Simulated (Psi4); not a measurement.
# MP2/cc-pVTZ-DK (sfX2C, density fitting, density fitting for correlation, sweep point 2) run of BClF2 (chlorodifluoroborane)

Aim: the vertical singlet–triplet gap of BClF2 (chlorodifluoroborane) at MP2/cc-pVTZ-DK (sfX2C, density fitting, density fitting for correlation, sweep point 2), from 2 runs. 

Program for the calculation: Psi4 1.11.

## 1. The molecule

The species is BClF2 (4 atoms), meant as a singlet with charge 0. As SMILES, `FB(F)Cl`. Geometry: relaxed at PBE0-D4/def2-TZVP.

Bond lengths: F1–B2 1.310 Å, B2–F3 1.310 Å, B2–Cl4 1.740 Å. Angles: F1–B2–F3 119.0°, F1–B2–Cl4 120.5°, F3–B2–Cl4 120.5°.

## 2. A single-point energy at MP2/cc-pVTZ-DK (sfX2C, density fitting, density fitting for correlation, sweep point 2)

The input, calc.dat:

```
memory 1.6 GB

molecule {
  0 1
  F     -0.173700    -1.254300    -0.546300
  B     -0.067100    -0.041300    -0.062000
  F     -1.011600     0.830100    -0.317700
  Cl     1.307900     0.405300     0.905700
  symmetry c1
}

set globals {
  basis           cc-pVTZ-DK
  puream          true
  scf_type        df
  num_frozen_docc 8
  relativistic    x2c
}

e, wfn = energy('mp2', return_wfn=True)
print_variables()
```

Run with:

```sh
psi4 -i calc.dat -o calc.out -n 1
```

calc.out:

```text
[...]
  Running in c1 symmetry.
[...]
  Nuclear repulsion =  142.136300753478139
[...]
  Multiplicity = 1
[...]
  Nalpha       = 20
  Nbeta        = 20
[...]
    Number of basis functions: 124
[...]
    WARNING: The X2C and Dirac Hamiltonians have substatially different eigenvalues!
             This is probably caused by the recontraction of the basis set.
[...]
   @DF-RHF iter   1:  -684.86944853455816   -7.08776e-01   3.46864e-03 DIIS/ADIIS
[...]
   @DF-RHF iter  11:  -684.93018438926958   -3.97904e-12   5.00904e-09 DIIS
[...]
    Orbital Energies [Eh]
    ---------------------
    Doubly Occupied:
       1A   -105.234782     2A    -26.365523     3A    -26.365464
       4A    -10.654287     5A     -8.055704     6A     -8.054399
       7A     -8.054165     8A     -7.779790     9A     -1.677034
      10A     -1.646206    11A     -1.148154    12A     -0.844045
      13A     -0.792522    14A     -0.752255    15A     -0.742140
      16A     -0.684490    17A     -0.678502    18A     -0.592283
      19A     -0.504407    20A     -0.494904
[...]
  @DF-RHF Final Energy:  -684.93018438926958
   => Energetics <=
    Nuclear Repulsion Energy =            142.1363007534781389
    One-Electron Energy =               -1231.8908609914128647
    Two-Electron Energy =                 404.8243758486652268
    Total Energy =                       -684.9301843892695842
[...]
 Multipole Moments:
 ------------------------------------------------------------------------------------
     Multipole            Electronic (a.u.)      Nuclear  (a.u.)        Total (a.u.)
 ------------------------------------------------------------------------------------
 L = 1.  Multiply by 2.5417464519 to convert [e a0] to [Debye]
 Dipole X            :         -0.8943188            0.9901965            0.0958777
 Dipole Y            :         -0.2901626            0.3216348            0.0314722
 Dipole Z            :         -0.6292007            0.6969061            0.0677054
 Magnitude           :                                                    0.1215198
[...]
```

It took 2.5 s on 1 thread of INTEL XEON PLATINUM 8581C at 2.30GHz (Emerald Rapids), shared host; peak memory 0.34 GiB.

## 3. The triplet

The input, job.dat:

```
memory 1600 mb

molecule {
  0 3
  F     -0.173700    -1.254300    -0.546300
  B     -0.067100    -0.041300    -0.062000
  F     -1.011600     0.830100    -0.317700
  Cl     1.307900     0.405300     0.905700
  symmetry c1
}

set reference uhf
set puream true
set scf_type df
set num_frozen_docc 8
set maxiter 150
set relativistic x2c

e_tot, wfn = energy("mp2/cc-pVTZ-DK", return_wfn=True)
```

Run with:

```sh
psi4 -n 1 job.dat job.out
```

job.out:

```text
[...]
  Running in c1 symmetry.
[...]
  Nuclear repulsion =  142.136300753478139
[...]
  Multiplicity = 3
[...]
  Nalpha       = 21
  Nbeta        = 19
[...]
    Number of basis functions: 124
[...]
    WARNING: The X2C and Dirac Hamiltonians have substatially different eigenvalues!
             This is probably caused by the recontraction of the basis set.
[...]
   @DF-UHF iter   1:  -684.53669987129456   -3.76027e-01   3.83509e-03 ADIIS/DIIS
[...]
   @DF-UHF iter  16:  -684.63593125059413   -1.78375e-10   6.28805e-09 DIIS
[...]
   @S^2 Observed:                2.017354122E+00
[...]
    Orbital Energies [Eh]
    ---------------------
    Alpha Occupied:
       1A   -105.387418     2A    -26.291706     3A    -26.291666
       4A    -10.800447     5A     -8.221316     6A     -8.196523
       7A     -8.195271     8A     -7.653295     9A     -1.609359
      10A     -1.579594    11A     -1.286950    12A     -0.799568
      13A     -0.737691    14A     -0.734349    15A     -0.713349
      16A     -0.670545    17A     -0.650564    18A     -0.621715
      19A     -0.615518    20A     -0.606925    21A     -0.176982
    Alpha Virtual:
      22A      0.139572    23A      0.222943    24A      0.238910
      25A      0.264853    26A      0.266233    27A      0.338464
[...]
  @DF-UHF Final Energy:  -684.63593125059413
   => Energetics <=
    Nuclear Repulsion Energy =            142.1363007534781389
    One-Electron Energy =               -1231.2122237169191976
    Two-Electron Energy =                 404.4399917128469610
    Total Energy =                       -684.6359312505942398
  UHF NO Occupations:
  HONO-2 :   19  A 1.9952339
  HONO-1 :   20  A 1.0000000
[...]
 Multipole Moments:
 ------------------------------------------------------------------------------------
     Multipole            Electronic (a.u.)      Nuclear  (a.u.)        Total (a.u.)
 ------------------------------------------------------------------------------------
 L = 1.  Multiply by 2.5417464519 to convert [e a0] to [Debye]
 Dipole X            :          0.5049555            0.9901965            1.4951520
 Dipole Y            :          0.1644352            0.3216348            0.4860700
 Dipole Z            :          0.3546497            0.6969061            1.0515559
 Magnitude           :                                                    1.8914316
[...]
```

It took 2.9 s on 1 thread of INTEL XEON PLATINUM 8581C at 2.30GHz (Emerald Rapids), shared host; peak memory 0.34 GiB.

## 4. What came out

Level: MP2/cc-pVTZ-DK (sfX2C, density fitting, density fitting for correlation, sweep point 2), 8 core orbitals frozen.

```
                                                           quantity          value
                                              singlet: total energy  -685.70944 Eh
                       singlet: HOMO energy (Hartree–Fock orbitals)      -13.47 eV
                       singlet: LUMO energy (Hartree–Fock orbitals)        3.71 eV
                     singlet: HOMO–LUMO gap (Hartree–Fock orbitals)       17.18 eV
               singlet: correlation energy (8 core orbitals frozen)     -779.3 mEh
                                              triplet: total energy  -685.38986 Eh
triplet: HOMO energy (Hartree–Fock orbitals) (highest over α and β)       -4.82 eV
 triplet: LUMO energy (Hartree–Fock orbitals) (lowest over α and β)       -3.43 eV
               triplet: correlation energy (8 core orbitals frozen)     -753.9 mEh
                         triplet: ⟨S²⟩ of the reference determinant          2.017
                   vertical energy of the triplet above the singlet       8.696 eV
```

In words: At this shape the triplet lies 8.70 eV (839 kJ/mol) above the singlet.
